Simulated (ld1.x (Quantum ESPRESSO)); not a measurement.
# Zn: generating and testing a TM potential, part 2 of 2

Do these settings give a usable potential? It is generated, then checked for transferability, scattering, ghosts and hardness.

ld1.x (Quantum ESPRESSO) 7.5; PBE, scalar-relativistic. Step numbers count through all parts.

**3. Transferability test**

Contents of Zn.test.in:

```
 &input
   title='Zn', zed=30., rel=1, dft='PBE', iswitch=2,
   config='[Ar] 3d10 4s2 4p0'
 /
 &test
   file_pseudo='Zn.UPF', nconf=8,
   configts(1)='3s2 3p6 3d10 4s2 4p0',
   configts(2)='3s2 3p6 3d10 4s1 4p0',
   configts(3)='3s2 3p6 3d10 4s0 4p0',
   configts(4)='3s2 3p6 3d9 4s0 4p0',
   configts(5)='3s2 3p6 3d8 4s0 4p0',
   configts(6)='3s2 3p6 3d10 4s0 4p2',
   configts(7)='3s2 3p6 3d10 4s0 4p1',
   configts(8)='3s2 3p6 3d10 4s1.5 4p0'
 /
```

The run is started by

```sh
ld1.x < Zn.test.in > Zn.test.out
```

Zn.test.out, the pseudopotential blocks:

```text
     ---------------------- Testing the pseudopotential ----------------------

     Zn
     scalar relativistic calculation

     atomic number is 30.00   valence charge is 20.00
     dft =PBE   lsd =0 sic =0 latt =0  beta=0.20 tr2=1.0E-14
     mesh =1201 r(mesh) =  99.36527 xmin = -7.00 dx = 0.01250

     n l     nl             e AE (Ry)        e PS (Ry)    De AE-PS (Ry)
     1 0     3S   1( 2.00)       -9.49837       -9.49836       -0.00001
     2 1     3P   1( 6.00)       -6.12995       -6.12997        0.00003
     3 2     3D   1(10.00)       -0.74529       -0.74530        0.00001
     2 0     4S   1( 2.00)       -0.43941       -0.48231        0.04291  !
     3 1     4P   1( 0.00)       -0.08200       -0.08315        0.00115

     eps = 2.5E-15  iter = 18

     Etot =   -3592.040867 Ry,   -1796.020433 Ha,  -48872.205716 eV
     Etotps =  -550.536252 Ry,    -275.268126 Ha,   -7490.427298 eV

     Ekin =     268.559712 Ry,     134.279856 Ha,    3653.941027 eV
     Encl =   -1035.817755 Ry,    -517.908877 Ha,  -14093.018500 eV
     Ehrt =     402.482809 Ry,     201.241405 Ha,    5476.057588 eV
     Ecxc =    -141.363955 Ry,     -70.681978 Ha,   -1923.354597 eV
     (Ecc =     -95.396111 Ry,     -47.698056 Ha,   -1297.930216 eV)
     Epseu=     -44.397063 Ry,     -22.198532 Ha,    -604.052817 eV

     ---------------------- End of pseudopotential test ----------------------

     ---------------------- Testing the pseudopotential ----------------------

     Zn
     scalar relativistic calculation

     atomic number is 30.00   valence charge is 20.00
     dft =PBE   lsd =0 sic =0 latt =0  beta=0.20 tr2=1.0E-14
     mesh =1201 r(mesh) =  99.36527 xmin = -7.00 dx = 0.01250

     n l     nl             e AE (Ry)        e PS (Ry)    De AE-PS (Ry)
     1 0     3S   1( 2.00)      -10.20896      -10.25332        0.04436  !
     2 1     3P   1( 6.00)       -6.84159       -6.88451        0.04292  !
     3 2     3D   1(10.00)       -1.45234       -1.49434        0.04200  !
     2 0     4S   1( 1.00)       -1.02881       -1.12174        0.09294  !
     3 1     4P   1( 0.00)       -0.57164       -0.60925        0.03761  !

     eps = 8.2E-15  iter = 16

     Etot =   -3591.314101 Ry,   -1795.657050 Ha,  -48862.317563 eV
     Etotps =  -549.742177 Ry,    -274.871088 Ha,   -7479.623353 eV
     dEtot_ae =       0.726766 Ry
     dEtot_ps =       0.794075 Ry,   Delta E=      -0.067309 Ry

     Ekin =     269.456180 Ry,     134.728090 Ha,    3666.138100 eV
     Encl =   -1020.985354 Ry,    -510.492677 Ha,  -13891.213408 eV
     Ehrt =     387.921893 Ry,     193.960946 Ha,    5277.946226 eV
     Ecxc =    -140.795060 Ry,     -70.397530 Ha,   -1915.614378 eV
     (Ecc =     -95.396111 Ry,     -47.698056 Ha,   -1297.930216 eV)
     Epseu=     -45.339836 Ry,     -22.669918 Ha,    -616.879892 eV

     ---------------------- End of pseudopotential test ----------------------

     ---------------------- Testing the pseudopotential ----------------------

     Zn
     scalar relativistic calculation

     atomic number is 30.00   valence charge is 20.00
     dft =PBE   lsd =0 sic =0 latt =0  beta=0.20 tr2=1.0E-14
     mesh =1201 r(mesh) =  99.36527 xmin = -7.00 dx = 0.01250

     n l     nl             e AE (Ry)        e PS (Ry)    De AE-PS (Ry)
     1 0     3S   1( 2.00)      -11.03312      -11.12650        0.09338  !
     2 1     3P   1( 6.00)       -7.66650       -7.75587        0.08937  !
     3 2     3D   1(10.00)       -2.26787       -2.35549        0.08761  !
     2 0     4S   1( 0.00)       -1.69262       -1.84205        0.14943  !
     3 1     4P   1( 0.00)       -1.15083       -1.23781        0.08698  !

     eps = 9.0E-15  iter = 14

     Etot =   -3589.958585 Ry,   -1794.979293 Ha,  -48843.874834 eV
     Etotps =  -548.266008 Ry,    -274.133004 Ha,   -7459.539051 eV
     dEtot_ae =       2.082281 Ry
     dEtot_ps =       2.270244 Ry,   Delta E=      -0.187963 Ry

     Ekin =     270.578429 Ry,     135.289215 Ha,    3681.407074 eV
     Encl =   -1003.825939 Ry,    -501.912970 Ha,  -13657.747681 eV
     Ehrt =     371.903816 Ry,     185.951908 Ha,    5060.009187 eV
     Ecxc =    -140.149071 Ry,     -70.074535 Ha,   -1906.825248 eV
     (Ecc =     -95.396111 Ry,     -47.698056 Ha,   -1297.930216 eV)
     Epseu=     -46.773242 Ry,     -23.386621 Ha,    -636.382382 eV

     ---------------------- End of pseudopotential test ----------------------

     ---------------------- Testing the pseudopotential ----------------------

     Zn
     scalar relativistic calculation

     atomic number is 30.00   valence charge is 20.00
     dft =PBE   lsd =0 sic =0 latt =0  beta=0.20 tr2=1.0E-14
     mesh =1201 r(mesh) =  99.36527 xmin = -7.00 dx = 0.01250

     n l     nl             e AE (Ry)        e PS (Ry)    De AE-PS (Ry)
     1 0     3S   1( 2.00)      -12.57409      -12.68195        0.10786  !
     2 1     3P   1( 6.00)       -9.19206       -9.29339        0.10133  !
     3 2     3D   1( 9.00)       -3.72772       -3.82525        0.09754  !
     2 0     4S   1( 0.00)       -2.61361       -2.81472        0.20111  !
     3 1     4P   1( 0.00)       -1.95828       -2.06822        0.10994  !

     eps = 7.0E-15  iter = 14

     Etot =   -3586.979404 Ry,   -1793.489702 Ha,  -48803.341013 eV
     Etotps =  -545.193427 Ry,    -272.596714 Ha,   -7417.734464 eV
     dEtot_ae =       5.061462 Ry
     dEtot_ps =       5.342825 Ry,   Delta E=      -0.281362 Ry

     Ekin =     264.864220 Ry,     132.432110 Ha,    3603.661299 eV
     Encl =    -971.240524 Ry,    -485.620262 Ha,  -13214.400525 eV
     Ehrt =     345.193830 Ry,     172.596915 Ha,    4696.601316 eV
     Ecxc =    -138.658445 Ry,     -69.329222 Ha,   -1886.544248 eV
     (Ecc =     -95.396111 Ry,     -47.698056 Ha,   -1297.930216 eV)
     Epseu=     -45.352508 Ry,     -22.676254 Ha,    -617.052306 eV

     ---------------------- End of pseudopotential test ----------------------

     ---------------------- Testing the pseudopotential ----------------------

     Zn
     scalar relativistic calculation

     atomic number is 30.00   valence charge is 20.00
     dft =PBE   lsd =0 sic =0 latt =0  beta=0.20 tr2=1.0E-14
     mesh =1201 r(mesh) =  99.36527 xmin = -7.00 dx = 0.01250

     n l     nl             e AE (Ry)        e PS (Ry)    De AE-PS (Ry)
     1 0     3S   1( 2.00)      -14.31628      -14.43784        0.12155  !
     2 1     3P   1( 6.00)      -10.91508      -11.02466        0.10958  !
     3 2     3D   1( 8.00)       -5.39104       -5.49192        0.10088  !
     2 0     4S   1( 0.00)       -3.64200       -3.90650        0.26450  !
     3 1     4P   1( 0.00)       -2.88474       -3.01425        0.12951  !

     eps = 5.7E-15  iter = 15

     Etot =   -3582.436132 Ry,   -1791.218066 Ha,  -48741.526649 eV
     Etotps =  -540.549948 Ry,    -270.274974 Ha,   -7354.556707 eV
     dEtot_ae =       9.604734 Ry
     dEtot_ps =       9.986304 Ry,   Delta E=      -0.381570 Ry

     Ekin =     256.593305 Ry,     128.296653 Ha,    3491.129766 eV
     Encl =    -933.873755 Ry,    -466.936878 Ha,  -12705.999728 eV
     Ehrt =     316.621211 Ry,     158.310605 Ha,    4307.851031 eV
     Ecxc =    -136.909899 Ry,     -68.454949 Ha,   -1862.754068 eV
     (Ecc =     -95.396111 Ry,     -47.698056 Ha,   -1297.930216 eV)
     Epseu=     -42.980810 Ry,     -21.490405 Ha,    -584.783707 eV

     ---------------------- End of pseudopotential test ----------------------

     ---------------------- Testing the pseudopotential ----------------------

     Zn
     scalar relativistic calculation

     atomic number is 30.00   valence charge is 20.00
     dft =PBE   lsd =0 sic =0 latt =0  beta=0.20 tr2=1.0E-14
     mesh =1201 r(mesh) =  99.36527 xmin = -7.00 dx = 0.01250

     n l     nl             e AE (Ry)        e PS (Ry)    De AE-PS (Ry)
     1 0     3S   1( 2.00)       -9.80112       -9.84138        0.04026  !
     2 1     3P   1( 6.00)       -6.43349       -6.47008        0.03659  !
     3 2     3D   1(10.00)       -1.04121       -1.07518        0.03398  !
     2 0     4S   1( 0.00)       -0.62419       -0.69204        0.06785  !
     3 1     4P   1( 2.00)       -0.21038       -0.21427        0.00389

     eps = 7.3E-15  iter = 18

     Etot =   -3591.264871 Ry,   -1795.632436 Ha,  -48861.647761 eV
     Etotps =  -549.652809 Ry,    -274.826404 Ha,   -7478.407439 eV
     dEtot_ae =       0.775995 Ry
     dEtot_ps =       0.883443 Ry,   Delta E=      -0.107448 Ry

     Ekin =     270.793544 Ry,     135.396772 Ha,    3684.333857 eV
     Encl =   -1029.266622 Ry,    -514.633311 Ha,  -14003.885801 eV
     Ehrt =     396.063460 Ry,     198.031730 Ha,    5388.717893 eV
     Ecxc =    -141.009744 Ry,     -70.504872 Ha,   -1918.535301 eV
     (Ecc =     -95.396111 Ry,     -47.698056 Ha,   -1297.930216 eV)
     Epseu=     -46.233447 Ry,     -23.116723 Ha,    -629.038087 eV

     ---------------------- End of pseudopotential test ----------------------

     ---------------------- Testing the pseudopotential ----------------------

     Zn
     scalar relativistic calculation

     atomic number is 30.00   valence charge is 20.00
     dft =PBE   lsd =0 sic =0 latt =0  beta=0.20 tr2=1.0E-14
     mesh =1201 r(mesh) =  99.36527 xmin = -7.00 dx = 0.01250

     n l     nl             e AE (Ry)        e PS (Ry)    De AE-PS (Ry)
     1 0     3S   1( 2.00)      -10.34465      -10.41235        0.06770  !
     2 1     3P   1( 6.00)       -6.97744       -7.04137        0.06394  !
     3 2     3D   1(10.00)       -1.58374       -1.64502        0.06129  !
     2 0     4S   1( 0.00)       -1.11084       -1.21477        0.10393  !
     3 1     4P   1( 1.00)       -0.63824       -0.67729        0.03905  !

     eps = 7.2E-15  iter = 20

     Etot =   -3590.849298 Ry,   -1795.424649 Ha,  -48855.993599 eV
     Etotps =  -549.216951 Ry,    -274.608475 Ha,   -7472.477291 eV
     dEtot_ae =       1.191569 Ry
     dEtot_ps =       1.319301 Ry,   Delta E=      -0.127733 Ry

     Ekin =     270.713483 Ry,     135.356742 Ha,    3683.244574 eV
     Encl =   -1017.951397 Ry,    -508.975699 Ha,  -13849.934322 eV
     Ehrt =     385.049126 Ry,     192.524563 Ha,    5238.860249 eV
     Ecxc =    -140.622376 Ry,     -70.311188 Ha,   -1913.264900 eV
     (Ecc =     -95.396111 Ry,     -47.698056 Ha,   -1297.930216 eV)
     Epseu=     -46.405787 Ry,     -23.202893 Ha,    -631.382892 eV

     ---------------------- End of pseudopotential test ----------------------

     ---------------------- Testing the pseudopotential ----------------------

     Zn
     scalar relativistic calculation

     atomic number is 30.00   valence charge is 20.00
     dft =PBE   lsd =0 sic =0 latt =0  beta=0.20 tr2=1.0E-14
     mesh =1201 r(mesh) =  99.36527 xmin = -7.00 dx = 0.01250

     n l     nl             e AE (Ry)        e PS (Ry)    De AE-PS (Ry)
     1 0     3S   1( 2.00)       -9.83764       -9.85919        0.02154  !
     2 1     3P   1( 6.00)       -6.46974       -6.49073        0.02098  !
     3 2     3D   1(10.00)       -1.08333       -1.10386        0.02053  !
     2 0     4S   1( 1.50)       -0.72323       -0.79011        0.06688  !
     3 1     4P   1( 0.00)       -0.31180       -0.32961        0.01781  !

     eps = 4.8E-15  iter = 18

     Etot =   -3591.751244 Ry,   -1795.875622 Ha,  -48868.265197 eV
     Etotps =  -550.219241 Ry,    -275.109621 Ha,   -7486.114147 eV
     dEtot_ae =       0.289623 Ry
     dEtot_ps =       0.317011 Ry,   Delta E=      -0.027388 Ry

     Ekin =     268.974779 Ry,     134.487390 Ha,    3659.588303 eV
     Encl =   -1028.727439 Ry,    -514.363720 Ha,  -13996.549844 eV
     Ehrt =     395.432656 Ry,     197.716328 Ha,    5380.135363 eV
     Ecxc =    -141.091972 Ry,     -70.545986 Ha,   -1919.654078 eV
     (Ecc =     -95.396111 Ry,     -47.698056 Ha,   -1297.930216 eV)
     Epseu=     -44.807265 Ry,     -22.403632 Ha,    -609.633892 eV

     ---------------------- End of pseudopotential test ----------------------
```

The tests as a table, with energies relative to 3s2 3p6 3d10 4s2 4p0.

| valence configuration | charge | ΔE all-electron (eV) | error AE − PS (meV) |
| --- | --- | --- | --- |
| 3s2 3p6 3d10 4s1 4p0 | +1 | 9.888 | -916 |
| 3s2 3p6 3d10 4s0 4p0 | +2 | 28.331 | -2557 |
| 3s2 3p6 3d9 4s0 4p0 | +3 | 68.865 | -3828 |
| 3s2 3p6 3d8 4s0 4p0 | +4 | 130.679 | -5192 |
| 3s2 3p6 3d10 4s0 4p2 | 0 | 10.558 | -1462 |
| 3s2 3p6 3d10 4s0 4p1 | +1 | 16.212 | -1738 |
| 3s2 3p6 3d10 4s1.5 4p0 | +0.5 | 3.941 | -373 |

**4. Does it scatter like the atom?**

Taken from the files of the generation run. The phase is arctan(r·u′/u) with u = r·R, unwrapped, with energies in Ry. A pole is an energy at which the radial function vanishes at the test radius. The pseudo phase is shifted by a multiple of π to meet the all-electron one at the reference energy. Levels narrower than the energy grid can be missing from the poles. The last column is the largest difference on the grid between −1 and +1 Ry.

| channel | radius (bohr) | reference (Ry) | poles AE | poles PS | window around the reference with phases within 0.05 rad (Ry) | largest difference near zero (rad) |
| --- | --- | --- | --- | --- | --- | --- |
| s | 1.24 | -9.50 | -8.47 | -8.48 | below -0.5 | 0.109 |
| p | 1.24 | -6.13 | -4.84 | -4.84 | the whole range | 0.006 |
| d | 1.24 | -0.75 | 1.05 | 1.06 | the whole range | 0.001 |

Phases (rad) along the scan:

| E (Ry) | s AE | s PS | p AE | p PS |
| --- | --- | --- | --- | --- |
| -11.00 | 0.842 | 0.835 | 1.242 | 1.242 |
| -10.52 | 0.371 | 0.360 | 1.222 | 1.222 |
| -10.04 | -0.638 | -0.642 | 1.197 | 1.196 |
| -9.56 | -1.227 | -1.227 | 1.163 | 1.162 |
| -9.08 | -1.446 | -1.446 | 1.117 | 1.116 |
| -8.60 | -1.552 | -1.553 | 1.048 | 1.046 |
| -8.12 | -1.614 | -1.616 | 0.934 | 0.932 |
| -7.64 | -1.657 | -1.659 | 0.714 | 0.712 |
| -7.16 | -1.688 | -1.692 | 0.212 | 0.209 |
| -6.68 | -1.714 | -1.718 | -0.630 | -0.631 |
| -6.20 | -1.735 | -1.740 | -1.157 | -1.157 |
| -5.72 | -1.754 | -1.760 | -1.388 | -1.388 |
| -5.24 | -1.772 | -1.779 | -1.508 | -1.508 |
| -4.76 | -1.788 | -1.797 | -1.581 | -1.581 |
| -4.28 | -1.804 | -1.815 | -1.631 | -1.632 |
| -3.80 | -1.821 | -1.833 | -1.669 | -1.670 |
| -3.32 | -1.837 | -1.852 | -1.699 | -1.700 |
| -2.84 | -1.854 | -1.872 | -1.725 | -1.726 |
| -2.36 | -1.872 | -1.894 | -1.748 | -1.750 |
| -1.88 | -1.891 | -1.917 | -1.769 | -1.771 |
| -1.40 | -1.911 | -1.944 | -1.790 | -1.792 |
| -0.92 | -1.934 | -1.975 | -1.809 | -1.812 |
| -0.44 | -1.959 | -2.010 | -1.829 | -1.833 |
| 0.04 | -1.988 | -2.052 | -1.850 | -1.854 |
| 0.52 | -2.020 | -2.103 | -1.872 | -1.877 |
| 1.00 | -2.057 | -2.166 | -1.895 | -1.901 |
| 1.48 | -2.100 | -2.246 | -1.920 | -1.928 |
| 1.96 | -2.152 | -2.349 | -1.948 | -1.958 |
| 2.44 | -2.214 | -2.486 | -1.979 | -1.991 |
| 2.92 | -2.290 | -2.668 | -2.015 | -2.030 |
| 3.40 | -2.384 | -2.905 | -2.057 | -2.075 |
| 3.88 | -2.501 | -3.189 | -2.106 | -2.130 |
| 4.36 | -2.647 | -3.484 | -2.164 | -2.196 |
| 4.84 | -2.825 | -3.746 | -2.236 | -2.277 |

**5. Plane-wave convergence, by spherical Bessel functions**

This step uses the generator's waves and projectors in a separate script. Basis: spherical Bessel functions vanishing at 20 bohr, q² up to the cutoff; potential fixed at the reference.

All-electron valence levels (Ry): 3s -9.4984, 4s -0.4394, 3d -0.7453, 3p -6.1300, 4p -0.0820. The lowest levels of each channel (Ry) by cutoff; the last column sums, over occupied levels, occupation times the distance from the level at 400 Ry. A positive value at high cutoff is not a bound level.

```
cutoff (Ry)     s #1     s #2     d #1     p #1     p #2    f #1  Σ f·Δε (mRy)
          8  -7.5020  -0.2772   0.0655  -1.3023   0.0045  0.1145       41476.4
         25  -9.4439  -0.4614   0.0652  -4.3800  -0.0446  0.1145       18755.1
         50  -9.4807  -0.4812   0.0646  -5.8724  -0.0751  0.1145        9681.3
        100  -9.4975  -0.4821  -0.1642  -6.1288  -0.0831  0.1145        5820.1
        180  -9.4984  -0.4823  -0.7284  -6.1298  -0.0831  0.1145         169.0
        230  -9.4984  -0.4823  -0.7447  -6.1300  -0.0831  0.1145           5.5
        400  -9.4984  -0.4823  -0.7452  -6.1300  -0.0831  0.1145           0.0
```

The sum stays within 10 mRy from 230 Ry and within 1 mRy only somewhere over 300 Ry. The sum leaves out empty levels, which can need more. Ghost test: no level below the all-electron spectrum of its channel (s, d, p, f tested).

**6. Results**

This closing draws on all 2 parts.

```
                                                quantity                               value
               cutoffs for 10 and 1 mRy, occupied levels              230 Ry and over 300 Ry
                                            bound ghosts                          none found
                       largest miss of a reference level                        584 meV (4s)
                            largest test error (AE − PS)  -5192 meV, for 3s2 3p6 3d8 4s0 4p0
largest phase difference near zero energy, channels read                           0.109 rad
```

**Reading.** Already in the reference configuration the 4s level is off by 584 meV; it has no partial wave or projector of its own. The worst unpolarised test, 3s2 3p6 3d8 4s0 4p0, is off by 5192 meV on 130.7 eV; by total energies transferability rates as poor. That test lies far up in energy; among those under 40 eV, nearer to bonding, the largest error is 2557 meV. It counts as very hard, with 230 Ry needed at the looser tolerance. The tighter tolerance needs over 300 Ry, and converged work needs a cutoff nearer that. The slowest occupied level is 3d: taken alone it needs 230 Ry to come within 1 mRy, against 110 Ry for 3p. The Bessel-basis test finds no level below the valence levels. Of the channels read, s scatters worst near zero energy, by up to 0.11 rad.

Time and hardware: the calculation behind this took 1.5 s (wall time) on one thread (processor not recorded).
